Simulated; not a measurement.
# Ba2CdCO: the cost of one run

Program: an electronic-structure code. Level of theory: DFT PBE+D3(BJ), scalar-relativistic, plane waves, PAW. These are calculated values, not measurements.

6 further runs of the same task are left out: 1 that didn't finish, 5 set aside as unsound or not needed.

**1. The starting structure**

The structure is tetragonal, space group I4/mmm (No. 139). The conventional cell has a = 4.236 Å, b = 4.236 Å, c = 14.884 Å, α = 90.00°, β = 90.00°, γ = 90.00°. Ba (site symmetry 4mm) has 4 Cd at 3.60 Å and 1 Ba at 3.98 Å as nearest neighbours. Cd (site symmetry 4/mmm) has 8 Ba at 3.60 Å as nearest neighbours.

Structure file:

```cif
data_structure
_symmetry_space_group_name_H-M 'I4/mmm'
_symmetry_Int_Tables_number 139
_cell_length_a 4.2363
_cell_length_b 4.2363
_cell_length_c 14.8844
_cell_angle_alpha 90.000
_cell_angle_beta 90.000
_cell_angle_gamma 90.000
_cell_volume 267.12
loop_
_atom_site_label
_atom_site_type_symbol
_atom_site_symmetry_multiplicity
_atom_site_Wyckoff_symbol
_atom_site_fract_x
_atom_site_fract_y
_atom_site_fract_z
_atom_site_occupancy
Ba1 Ba 4 e 0.00000 0.00000 0.36644 1
Cd1 Cd 2 a 0.00000 0.00000 0.00000 1
```

This cell was relaxed beforehand with the same method: volume 44.52 Å³/atom, gap on the mesh none (metal).

**2. The grid**

Atoms count from 1 in the order of the input.

CO (O end down) is moved over the surface cell at a fixed height above a rigid substrate; the origin of the map has the adsorbate above Ba3; the height is held at 3.20 Å.

First coordinate, position of O4 along the first surface vector, from above Ba3: 10 values from 0.0 to 0.9, periodic. Second coordinate, position of O4 along the second surface vector, from above Ba3: 10 values from 0.0 to 0.9, periodic.

Nothing else is relaxed. Points are written as (first, second).

The two vectors of the plane (Å): (4.156, 0.000, 0.000); (0.000, 4.156, 0.000).

**3. Point (2/10, 2/10) of the map's two axes**

A dipole layer in the vacuum cancels the field that periodic copies would set up if the slab's two faces differ.

The input, input.yaml:

```yaml
crystal:
  lattice:
    - [4.1563465486, 0.0, 0.0]
    - [0.0, 4.1563465486, 0.0]
    - [0.0, 0.0, 22.4036706587]
  atoms:
    - { symbol: Ba, position: [0.0, 0.0, 0.1785421711] }
    - { symbol: Cd, position: [0.5, 0.5, 0.2690110661] }
    - { symbol: Ba, position: [0.0, 0.0, 0.3594799612] }
    - { symbol: O, position: [0.2, 0.2, 0.5023136981] }
    - { symbol: C, position: [0.2, 0.2, 0.5536445723] }
basis:
  ecutwfc: 420
kpoints:
  mp_grid: { grid: [7, 7, 1] }
hamiltonian:
  xc: pbe
  dispersion: d3bj
scf:
  occupations: { method: gaussian, width: 0.1 }
output:
  forces: true
  eigenvalues: true
efield:
  axis: 3
  dipole_correction: true
  ramp_width: 0.04
```

Run with:

```
$ dft run input.yaml --threads 1 --pin off --max-ram 3072MiB --backend cpu --events-out ev --progress --plain --runs-dir out
```

What time and memory should one allow on 1 thread of Arm Neoverse V2, shared host?

About 28 s, with a peak of 0.54 GiB.
